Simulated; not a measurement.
# BaBiO3: the cost of one run

Computed with an electronic-structure code (DFT PBEsol, scalar-relativistic, plane waves, PAW, unless a step's input says otherwise).

That is the level of the relaxation; later steps name their own.

1 further run of the same task is left out (set aside as unsound or not needed).

**1. The structure to begin with**

It takes space group Pm-3m (No. 221, cubic). The conventional cell has a = 4.355 Å, b = 4.355 Å, c = 4.355 Å, α = 90.00°, β = 90.00°, γ = 90.00°. Ba (site symmetry m-3m) is surrounded by 12 O at 3.08 Å. Bi (site symmetry m-3m) is surrounded by 6 O at 2.18 Å. O (site symmetry 4/mmm) is surrounded by 2 Bi at 2.18 Å and 4 Ba at 3.08 Å.

As a file:

```cif
data_structure
_symmetry_space_group_name_H-M 'Pm-3m'
_symmetry_Int_Tables_number 221
_cell_length_a 4.3550
_cell_length_b 4.3550
_cell_length_c 4.3550
_cell_angle_alpha 90.000
_cell_angle_beta 90.000
_cell_angle_gamma 90.000
_cell_volume 82.60
loop_
_atom_site_label
_atom_site_type_symbol
_atom_site_symmetry_multiplicity
_atom_site_Wyckoff_symbol
_atom_site_fract_x
_atom_site_fract_y
_atom_site_fract_z
_atom_site_occupancy
Ba1 Ba 1 b 0.50000 0.50000 0.50000 1
Bi1 Bi 1 a 0.00000 0.00000 0.00000 1
O1 O 3 d 0.00000 0.50000 0.00000 1
```

It goes back to an entry of the Materials Project, which need not be the stable form.

It is the result of an earlier relaxation at this level (volume 16.52 Å³/atom; gap on the mesh: none (metal)).

**2. The run at PBEsol**

File input.yaml:

```yaml
crystal:
  lattice:
    - [4.3549647533, 0.0, 0.0]
    - [0.0, 4.3549647533, 0.0]
    - [0.0, 0.0, 4.3549647533]
  atoms:
    - { symbol: Ba, position: [0.5, 0.5, 0.5] }
    - { symbol: Bi, position: [0.0, 0.0, 0.0] }
    - { symbol: O, position: [0.0, 0.5, 0.0] }
    - { symbol: O, position: [0.5, 0.0, 0.0] }
    - { symbol: O, position: [0.0, 0.0, 0.5] }
basis:
  ecutwfc: 420
kpoints:
  mp_grid: { grid: [8, 8, 8] }
  band_path:
    path: [[0.0, 0.0, 0.0], [0.0, 0.5, 0.0], [0.5, 0.5, 0.0], [0.5, 0.5, 0.5]]
    npoints: 1
hamiltonian:
  xc: pbesol
scf:
  occupations: { method: gaussian, width: 0.1 }
  n_extra_bands: 5
output:
  forces: true
  stress: true
  eigenvalues: true
```

Launch:

```bash
$ dft run input.yaml --threads 2 --pin off --max-ram 5120MiB --backend cpu --events-out ev --progress --plain --runs-dir out
```

**Question.** How long does this run take on 2 threads of Intel Xeon Platinum 8375C at 2.90GHz (Ice Lake), shared host, and how much memory does it need?

About 2.8 s, with a peak of 0.46 GiB.
